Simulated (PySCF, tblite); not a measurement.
**C₅H₁₁AsO: infrared bands, NMR shifts, spin-spin couplings, electronic excitations and core binding energies in gas and solvents**

Aim: compute the infrared bands, NMR shifts, spin-spin couplings, electronic excitations and core binding energies of C₅H₁₁AsO (`OC[C@@H]1CCC[AsH]1`), and see what a dielectric continuum does where one was used.

Computed with tblite 0.8.0 and PySCF 2.14.0, with density-fitted response routines of our own, on a single molecule, in the gas phase or a continuum. Atoms count from 0, in the outputs and in this text.

## 1. The molecule as given

18 atoms, charge 0, multiplicity 1; geometry from: force field or distance geometry start.

Bonds of the start (Å): O0–C1 1.39, C1–C2 1.49, C2–C3 1.46, C3–C4 1.44, C4–C5 1.48, C5–As6 1.98, As6–C2 1.98, O0–H7 1.01, C1–H8 1.14, C1–H9 1.08, C2–H10 1.12, C3–H11 1.13, C3–H12 1.13, C4–H13 1.12, C4–H14 1.11, C5–H15 1.14, C5–H16 1.08, As6–H17 1.56.

## 2. Relaxing the molecule with GFN2-xTB

What the job is given:

```
{"job": {"kind": "relax", "xc": "GFN2-xTB", "basis": "xTB"}, "charge": 0, "multiplicity": 1}
O      2.995400     0.446500    -0.089900
C      2.006000    -0.531400    -0.172600
C      0.719200    -0.024700     0.378700
C     -0.432500    -0.926900     0.364100
C     -1.740200    -0.372800     0.148700
C     -1.816600     1.102200     0.087800
As    -0.018300     1.516800    -0.631200
H      2.835700     1.185400    -0.753400
H      2.352100    -1.377100     0.509900
H      1.864600    -0.927900    -1.172000
H      0.841200     0.363300     1.419700
H     -0.244100    -1.726400    -0.413000
H     -0.431400    -1.501700     1.337000
H     -2.146800    -0.752100    -0.821500
H     -2.446500    -0.709100     0.929500
H     -1.806400     1.480000     1.162100
H     -2.618300     1.563100    -0.467900
H      0.078200     1.199300    -2.156700
```

On the command line:

```sh
$ OMP_NUM_THREADS=1 python probes_run.py task.json out
```

The driver reads the jobs from task.json and runs them one after another.

The program printed:

```text
step      E/eV     max force
  0    -617.48930    5.066
  1    -618.09309    2.125
  2    -618.24592    1.407
  3    -618.41327    0.791
  4    -618.43961    0.732
  5    -618.47899    0.531
  6    -618.50278    0.386
  7    -618.51818    0.268
  8    -618.52566    0.285
  9    -618.53212    0.257
 10    -618.53757    0.199
 11    -618.54236    0.172
 12    -618.54698    0.198
 13    -618.55249    0.214
 14    -618.55808    0.185
 15    -618.56220    0.122
 16    -618.56430    0.089
 17    -618.56551    0.076
 18    -618.56664    0.093
 19    -618.56765    0.079
 20    -618.56849    0.077
 21    -618.56914    0.060
 22    -618.56966    0.064
 23    -618.57002    0.048
 24    -618.57029    0.042
 25    -618.57052    0.036
 26    -618.57078    0.043
 27    -618.57107    0.051
 28    -618.57138    0.057
 29    -618.57170    0.055
 30    -618.57204    0.047
 31    -618.57242    0.060
 32    -618.57284    0.050
 33    -618.57324    0.056
 34    -618.57362    0.051
 35    -618.57397    0.055
 36    -618.57429    0.050
 37    -618.57459    0.043
 38    -618.57485    0.046
 39    -618.57509    0.044
 40    -618.57530    0.037
 41    -618.57551    0.033
 42    -618.57572    0.037
 43    -618.57591    0.037
 44    -618.57607    0.032
 45    -618.57622    0.028
 46    -618.57637    0.031
 47    -618.57658    0.037
 48    -618.57683    0.044
 49    -618.57705    0.030
 50    -618.57719    0.025
 51    -618.57727    0.021
 52    -618.57735    0.025
 53    -618.57743    0.026
 54    -618.57751    0.020
 55    -618.57757    0.018
 56    -618.57763    0.021
 57    -618.57769    0.024
 58    -618.57780    0.025
 59    -618.57797    0.036
 60    -618.57824    0.048
 61    -618.57859    0.059
 62    -618.57897    0.049
 63    -618.57940    0.051
 64    -618.57996    0.064
 65    -618.58081    0.084
 66    -618.58214    0.117
 67    -618.58416    0.152
 68    -618.58683    0.186
 69    -618.58853    0.230
 70    -618.56814    0.557
 71    -618.59306    0.165
 72    -618.59523    0.120
 73    -618.59864    0.095
 74    -618.60117    0.224
 75    -618.60396    0.122
 76    -618.60672    0.105
 77    -618.61914    0.144
 78    -618.62074    0.428
 79    -618.63058    0.172
 80    -618.63529    0.189
 81    -618.63993    0.372
 82    -618.65018    0.219
 83    -618.65461    0.194
 84    -618.66184    0.137
 85    -618.66424    0.088
 86    -618.66629    0.117
 87    -618.66808    0.084
 88    -618.66937    0.077
 89    -618.67086    0.087
 90    -618.67165    0.078
 91    -618.67252    0.083
 92    -618.67349    0.080
 93    -618.67472    0.079
 94    -618.67604    0.077
 95    -618.67723    0.103
 96    -618.67854    0.100
 97    -618.68023    0.102
 98    -618.68308    0.126
 99    -618.68442    0.104
100    -618.68521    0.190
101    -618.68604    0.064
102    -618.68660    0.059
103    -618.68806    0.071
104    -618.68908    0.072
105    -618.68973    0.055
106    -618.69013    0.052
107    -618.69050    0.053
108    -618.69083    0.036
109    -618.69116    0.035
110    -618.69137    0.043
111    -618.69156    0.041
112    -618.69170    0.033
113    -618.69185    0.030
114    -618.69203    0.031
115    -618.69221    0.029
116    -618.69238    0.028
117    -618.69254    0.031
118    -618.69274    0.033
119    -618.69297    0.030
120    -618.69319    0.033
121    -618.69339    0.031
122    -618.69358    0.034
123    -618.69377    0.039
124    -618.69399    0.041
125    -618.69420    0.032
126    -618.69440    0.032
127    -618.69458    0.031
128    -618.69476    0.026
129    -618.69488    0.022
130    -618.69496    0.018
131    -618.69502    0.020
132    -618.69511    0.022
133    -618.69524    0.025
134    -618.69536    0.027
135    -618.69546    0.026
136    -618.69554    0.020
137    -618.69561    0.019
138    -618.69567    0.018
139    -618.69572    0.016
140    -618.69575    0.011
141    -618.69578    0.011
142    -618.69579    0.010
143    -618.69580    0.008
```

The steps of the relaxation: (not every step is listed)

| step | energy from step 0 (eV) | largest force (eV/Å) |
| --- | --- | --- |
| 0 | 0.0000 | 5.0657 |
| 1 | -0.6038 | 2.1250 |
| 2 | -0.7566 | 1.4068 |
| 3 | -0.9240 | 0.7907 |
| 4 | -0.9503 | 0.7318 |
| 5 | -0.9897 | 0.5307 |
| 6 | -1.0135 | 0.3862 |
| 7 | -1.0289 | 0.2684 |
| 8 | -1.0364 | 0.2847 |
| 21 | -1.0798 | 0.0598 |
| 34 | -1.0843 | 0.0512 |
| 47 | -1.0873 | 0.0372 |
| 60 | -1.0889 | 0.0484 |
| 73 | -1.1093 | 0.0952 |
| 86 | -1.1770 | 0.1171 |
| 99 | -1.1951 | 0.1042 |
| 112 | -1.2024 | 0.0331 |
| 125 | -1.2049 | 0.0320 |
| 138 | -1.2064 | 0.0180 |
| 139 | -1.2064 | 0.0157 |
| 140 | -1.2065 | 0.0110 |
| 141 | -1.2065 | 0.0110 |
| 142 | -1.2065 | 0.0102 |
| 143 | -1.2065 | 0.0077 |

Close pairs (by a distance rule), those that changed most:

| bond | before (Å) | after (Å) | change (Å) |
| --- | --- | --- | --- |
| C3–C4 | 1.436 | 1.525 | +0.088 |
| C2–C3 | 1.463 | 1.532 | +0.069 |
| C1–H8 | 1.141 | 1.095 | -0.046 |
| C5–H15 | 1.139 | 1.094 | -0.045 |
| C4–C5 | 1.478 | 1.522 | +0.044 |
| C1–C2 | 1.489 | 1.528 | +0.039 |
| O0–H7 | 1.006 | 0.967 | -0.039 |
| C3–H11 | 1.131 | 1.092 | -0.038 |

The next job starts from the end point, and lists it.

## 3. Vibrational analysis with GFN2-xTB

What the job is given:

```
{"job": {"kind": "ir", "xc": "GFN2-xTB", "basis": "xTB"}, "charge": 0, "multiplicity": 1}
O      2.859696     0.301540    -0.628299
C      1.759756    -0.548129    -0.416210
C      0.774471     0.024832     0.601933
C     -0.435015    -0.887208     0.829468
C     -1.549498    -0.483143    -0.129464
C     -1.753555     1.015793     0.037074
As     0.062433     1.813363     0.019419
H      2.542611     1.109457    -1.055205
H      2.186136    -1.484864    -0.043002
H      1.244742    -0.760978    -1.366554
H      1.325374     0.155588     1.540897
H     -0.159835    -1.935932     0.695901
H     -0.794359    -0.761875     1.854909
H     -1.243405    -0.705416    -1.155872
H     -2.465720    -1.041321     0.077349
H     -2.221933     1.226157     1.003249
H     -2.391714     1.439595    -0.740402
H      0.251055     1.528859    -1.466021
```

The program printed:

```text
mode    cm-1     km/mol
  1      78.0      0.56
  2     106.5      5.91
  3     181.2      0.39
  4     258.9      5.12
  5     301.3      4.92
  6     330.0    132.94
  7     367.4     12.35
  8     444.6     12.57
  9     502.5     13.57
 10     564.8     32.05
 11     606.3      5.78
 12     687.6     16.57
 13     760.8     35.40
 14     830.1     33.82
 15     859.4      4.51
 16     938.4      0.83
 17     953.2     29.31
 18     974.8     23.60
 19    1020.8      3.46
 20    1026.5      3.12
 21    1078.0     83.32
 22    1104.8      7.38
 23    1116.3     18.26
 24    1137.0     11.07
 25    1141.7      1.67
 26    1201.3      1.83
 27    1243.4      0.50
 28    1250.4     10.16
 29    1278.3     12.70
 30    1312.2     39.57
 31    1319.7      6.93
 32    1333.7      1.51
 33    1348.6     39.55
 34    1453.6      0.24
 35    1474.3      1.88
 36    1486.3      4.81
 37    1494.4      0.89
 38    1790.7    824.17
 39    2843.0     61.18
 40    2903.6     54.38
 41    2929.7     25.37
 42    2942.9     13.19
 43    2947.7     34.80
 44    2954.6    142.19
 45    2959.9     14.40
 46    2966.6     83.84
 47    2972.8     77.66
 48    3469.2      5.14
```

The strongest bands and the atoms that carry them (share of the mass-weighted mode):

| cm⁻¹ | km/mol | atoms |
| --- | --- | --- |
| 330 | 132.9 | H7 67 %, O0 12 % |
| 1078 | 83.3 | C1 43 %, O0 35 %, H8 11 % |
| 1791 | 824.2 | H17 98 % |
| 2843 | 61.2 | H9 92 % |
| 2904 | 54.4 | H10 90 % |
| 2955 | 142.2 | H12 48 %, H13 26 % |
| 2967 | 83.8 | H16 39 %, H11 20 %, H14 19 % |
| 2973 | 77.7 | H11 52 %, H14 26 % |

## 4. Geometry optimisation at PBE0-D3(BJ)/def2-SVP

What the job is given:

```
{"job": {"xc": "PBE0", "basis": "def2-SVP", "d3": "d3bj", "grid": 1, "shake": 0.01, "kind": "geom"}, "charge": 0, "multiplicity": 1}
O      2.880110     0.275980    -0.624120
C      1.754080    -0.552660    -0.418370
C      0.754270     0.022510     0.593280
C     -0.401790    -0.884950     0.825940
C     -1.552310    -0.489820    -0.140020
C     -1.757460     1.020610     0.034690
As     0.072010     1.811360     0.019660
H      2.558070     1.114910    -1.060260
H      2.184310    -1.479460    -0.023650
H      1.242050    -0.763410    -1.356530
H      1.316510     0.152670     1.549720
H     -0.154030    -1.935020     0.702600
H     -0.822640    -0.751660     1.845310
H     -1.260090    -0.702650    -1.148870
H     -2.470170    -1.052090     0.077610
H     -2.222460     1.240210     1.010720
H     -2.389780     1.450710    -0.742460
H      0.241800     1.534700    -1.460200
```

The program printed:

```text
step   0  E = -2507.19178422  max force = 0.042466
step   1  E = -2507.19680522  max force = 0.004173
step   2  E = -2507.19747949  max force = 0.003044
step   3  E = -2507.19764321  max force = 0.000878
step   4  E = -2507.19771025  max force = 0.000691
step   5  E = -2507.19779609  max force = 0.001638
step   6  E = -2507.19783164  max force = 0.001305
step   7  E = -2507.19784607  max force = 0.000353
optimisation converged
```

It took 1.9 min on 1 thread of Arm Neoverse V2, shared host; peak memory 0.73 GiB.

Step by step:

| step | energy from step 0 (eV) | largest force component (eV/Å) |
| --- | --- | --- |
| 0 | 0.0000 | 2.1837 |
| 1 | -0.1366 | 0.2146 |
| 2 | -0.1550 | 0.1565 |
| 3 | -0.1594 | 0.0451 |
| 4 | -0.1613 | 0.0355 |
| 5 | -0.1636 | 0.0842 |
| 6 | -0.1646 | 0.0671 |
| 7 | -0.1650 | 0.0182 |

Close pairs (by a distance rule), those that changed most:

| bond | before (Å) | after (Å) | change (Å) |
| --- | --- | --- | --- |
| C2–C3 | 1.488 | 1.533 | +0.045 |
| O0–H7 | 0.999 | 0.964 | -0.035 |
| C4–H13 | 1.072 | 1.104 | +0.032 |
| C3–C4 | 1.553 | 1.527 | -0.026 |
| As6–H17 | 1.515 | 1.537 | +0.022 |
| C1–H9 | 1.089 | 1.109 | +0.020 |
| C3–H11 | 1.086 | 1.104 | +0.018 |
| C2–H10 | 1.117 | 1.101 | -0.016 |

The next job starts from the end point, and lists it.

| at the end point | value |
| --- | --- |
| point group (found at 0.08 Å tolerance) | C1 |
| rotational constants (GHz, main isotopes) | 2.348, 1.618, 1.084 |
| dipole moment (D) | 2.21 |

## 5. Shielding tensors: PBE0/pcSseg-1

What the job is given:

```
{"job": {"kind": "nmr", "xc": "PBE0", "basis": "pcSseg-1"}, "charge": 0, "multiplicity": 1}
O      2.834828     0.279072    -0.688089
C      1.756031    -0.553362    -0.372080
C      0.781403     0.048398     0.634676
C     -0.438255    -0.845645     0.884958
C     -1.550354    -0.496933    -0.101634
C     -1.753264     1.010714    -0.056981
As     0.055777     1.824137     0.027728
H      2.504192     0.998316    -1.237503
H      2.190596    -1.468721     0.066325
H      1.201091    -0.871509    -1.278577
H      1.335970     0.239260     1.566495
H     -0.159314    -1.912143     0.818977
H     -0.808928    -0.687566     1.911553
H     -1.257596    -0.801821    -1.121160
H     -2.479328    -1.042684     0.136030
H     -2.281709     1.313716     0.861572
H     -2.319665     1.410812    -0.910281
H      0.362388     1.567654    -1.456228
```

With the program's defaults for keys left out, this is: GIAO PBE0/pcSseg-1 NMR shielding, non-relativistic, gas phase.

The program printed:

```text
coarse grid: 65608 points
cycle   1  E = -2507.2869978294  dE = -9.600e-02  |g| = 9.250e-01  |ddm| = 3.802e+00
cycle   2  E = -2507.2204669992  dE =  6.653e-02  |g| = 1.006e+00  |ddm| = 1.303e+00
cycle   3  E = -2507.3795051419  dE = -1.590e-01  |g| = 1.609e-01  |ddm| = 9.135e-01
cycle   4  E = -2507.3841682379  dE = -4.663e-03  |g| = 3.493e-02  |ddm| = 1.324e-01
cycle   5  E = -2507.3842896580  dE = -1.214e-04  |g| = 1.001e-02  |ddm| = 2.890e-02
cycle   6  E = -2507.3843115432  dE = -2.189e-05  |g| = 2.850e-03  |ddm| = 1.289e-02
cycle   7  E = -2507.3843135820  dE = -2.039e-06  |g| = 7.118e-04  |ddm| = 3.297e-03
final grid: 139416 points
cycle   8  E = -2507.3843978838  dE = -8.108e-08  |g| = 9.256e-04  |ddm| = 3.499e-03
cycle   9  E = -2507.3843977021  dE =  1.817e-07  |g| = 1.277e-03  |ddm| = 2.077e-03
cycle  10  E = -2507.3843980814  dE = -3.793e-07  |g| = 1.133e-04  |ddm| = 1.195e-03
cycle  11  E = -2507.3843980842  dE = -2.821e-09  |g| = 1.289e-05  |ddm| = 1.197e-04
cycle  12  E = -2507.3843980842  dE = -1.455e-11  |g| = 3.795e-06  |ddm| = 1.739e-05
converged SCF energy = -2507.3843980842

GIAO shielding tensors (ppm)
atom      isotropic    diamagn.    paramagn.     s11        s22        s33       span
  0 O      300.678     386.713     -86.035    266.381    300.870    334.783     68.403
  1 C      113.509     245.094    -131.584     83.851    114.653    142.024     58.173
  2 C      137.665     248.025    -110.360    103.008    150.690    159.296     56.288
  3 C      150.152     247.173     -97.021    122.557    161.359    166.540     43.983
  4 C      150.510     247.052     -96.542    123.413    158.097    170.020     46.606
  5 C      158.146     248.543     -90.397    133.014    162.552    178.870     45.856
  6 As    1430.751    2874.728   -1443.977   1243.181   1478.914   1570.159    326.977
  7 H       30.895      31.894      -0.999     20.546     31.894     40.246     19.701
  8 H       27.489      28.986      -1.497     22.262     27.528     32.677     10.415
  9 H       28.132      30.738      -2.606     22.692     30.323     31.382      8.689
 10 H       28.707      31.577      -2.870     25.171     26.185     34.764      9.593
 11 H       29.678      30.649      -0.971     24.470     27.769     36.794     12.324
 12 H       30.029      30.870      -0.840     24.601     27.484     38.004     13.403
 13 H       29.925      30.720      -0.795     25.909     27.540     36.326     10.417
 14 H       29.243      29.010       0.232     23.301     26.651     37.776     14.475
 15 H       30.052      29.805       0.247     23.933     27.610     38.613     14.680
 16 H       29.371      29.221       0.150     23.861     26.463     37.789     13.928
 17 H       28.484      30.713      -2.229     21.986     25.685     37.780     15.794
```

Run time: 38 s. Hardware: 1 thread of Arm Neoverse V2, shared host; peak memory 1.1 GiB.

Shifts follow as δ = σ(reference) − σ, with reference shieldings (ppm) from runs at the same level and on the same kind of geometry: ¹H TMS 31.27, ¹³C TMS 184.4, ¹⁷O H2O 334.6, ⁷⁵As AsH3 1910. The references are single molecules in the gas phase, so shifts against H2O, NH3, PH3, H3PO4 or CFCl3 are not on the usual liquid scales and can be off by tens of ppm. Shifts against hydride references such as AlH4− lie on their own scale.

| atoms | environment | σ (ppm) | δ (ppm) |
| --- | --- | --- | --- |
| C1 | sp3 CH2 bonded to O | 113.5 | 70.9 |
| C2 | sp3 CH bonded to As | 137.7 | 46.7 |
| C3 | sp3 CH2 in a ring | 150.2 | 34.3 |
| C4 | sp3 CH2 in a ring | 150.5 | 33.9 |
| C5 | sp3 CH2 bonded to As | 158.1 | 26.3 |
| H8 | hydrogen on an sp3 CH2 bonded to O | 27.49 | 3.78 |
| H9 | hydrogen on an sp3 CH2 bonded to O | 28.13 | 3.13 |
| H17 | hydrogen on an arsenic bonded to 2 C, in a 5-membered ring | 28.48 | 2.78 |
| H10 | hydrogen on an sp3 CH bonded to As | 28.71 | 2.56 |
| H14 | hydrogen on an sp3 CH2 in a ring | 29.24 | 2.02 |
| H16 | hydrogen on an sp3 CH2 bonded to As | 29.37 | 1.90 |
| H11 | hydrogen on an sp3 CH2 in a ring | 29.68 | 1.59 |
| H13 | hydrogen on an sp3 CH2 in a ring | 29.93 | 1.34 |
| H12 | hydrogen on an sp3 CH2 in a ring | 30.03 | 1.24 |
| H15 | hydrogen on an sp3 CH2 bonded to As | 30.05 | 1.21 |
| H7 | hydrogen on an alcohol oxygen | 30.90 | 0.37 |
| O0 | alcohol oxygen | 300.7 | 33.9 |
| As6 | arsenic bonded to 2 C, H, in a 5-membered ring | 1431 | 480 |

The run also stored atomic charges by several schemes (e):

| atoms | Mulliken | IAO | Hirshfeld | ESP fit |
| --- | --- | --- | --- | --- |
| O0 | -0.45 | -0.54 | -0.23 | -0.58 |
| C1 | 0.14 | -0.04 | -0.01 | 0.03 |
| C2 | -0.45 | -0.29 | -0.08 | 0.16 |
| C3 | -0.18 | -0.26 | -0.07 | -0.05 |
| C4 | -0.20 | -0.25 | -0.07 | -0.06 |
| C5 | -0.36 | -0.43 | -0.12 | -0.03 |
| As6 | 0.11 | 0.31 | 0.15 | -0.26 |

Mayer bond orders: O0–C1 0.96, C1–C2 0.97, C2–C3 0.98, C3–C4 1.02, C4–C5 1.00, C5–As6 1.02, As6–C2 0.95.

Ring of atoms C2, C3, C4, C5, As6: NICS(0) -6.3, NICS(1) -4.4, NICS(1)zz -3.5 ppm (means of both faces).

The fields below are evaluated on a grid from the run's orbitals.

Frontier orbitals at PBE0/pcSseg-1, with the share of their density that lies nearest to each atom:

| orbital | energy (eV) | lies on |
| --- | --- | --- |
| HOMO | -6.99 | As6 59 %; C2 9 %; H17 8 % |
| LUMO | 0.43 | As6 32 %; H17 22 %; H15, H16 about 8 % each |

ELF in a plane through or near 7 of the atoms.

Ten even steps from '0' (0.00) to '9' (1.00):
```
0000000000000000000000000000
0000000000000000000000000000
0000000000000000000000000000
0000000000001552000000000000
0000000000016997300000000000
0000017995017999510000000000
0000049999104997520143000000
0000008999312532664787200000
0000001585664657975764000000
0001343434685435656410000000
0014795584554300488621000000
0014783362112222552442000000
0001368982014534653874100000
0000038992199963359998300000
0000017850499983127998200000
0000000000599961001442000000
0000000000256520000000000000
0000000000001000000000000000
0000000000000000000000000000
0000000000000000000000000000
```
The map spans 10.9 Å across and 9.4 Å up, centred on the molecule. Atoms in the plane (x, y in Å): O0 (-2.9, -0.6), C1 (-1.8, 0.3), C5 (1.8, -0.9), H7 (-2.6, -1.5), H8 (-2.3, 1.3), H11 (0.1, 2.1), H17 (-0.4, -2.1).

log10 of the density (e/Å³) in the same plane.

Ten even steps from ' ' (-4.0) to '@' (1.3):
```
                                                        
                                                        
                      ..::::::::::..                    
              ........::--======--::::..                
          ..::::--::----==++++++==----::....            
        ..--====++======++####****++==----::::          
      ..::--++******++++**########**++======::..        
      ..--==++**####******##%%%%####****++++--::        
    ..::====++**######################**++++==::..      
    ::--++****####@@%%####****########**++++--::..      
  ..--==**##@@%%%%####************######**++==--..      
  ..--==**%%@@@@##****************##%%##**++==--::..    
  ..--==++##%%%%##**++++**********##%%##****==--::..    
    ..--==++**##**++++**####********####**++==--..      
      ..--==++++++==++**####****++++****++++--::..      
          ::::------==++****++============--::..        
              ....::--==========------::::::..          
                ....::----------::::......              
                    ..............                      
                                                        
```
The map spans 10.9 Å across and 9.4 Å up, centred on the molecule. Atoms in the plane (x, y in Å): O0 (-2.9, -0.6), C1 (-1.8, 0.3), C5 (1.8, -0.9), H7 (-2.6, -1.5), H8 (-2.3, 1.3), H11 (0.1, 2.1), H17 (-0.4, -2.1).

On the surface of density 0.002 e/bohr³ the electrostatic potential runs from -1.61 V near O0 to 1.54 V near H7.

(Part 1 of 3 ends here.)
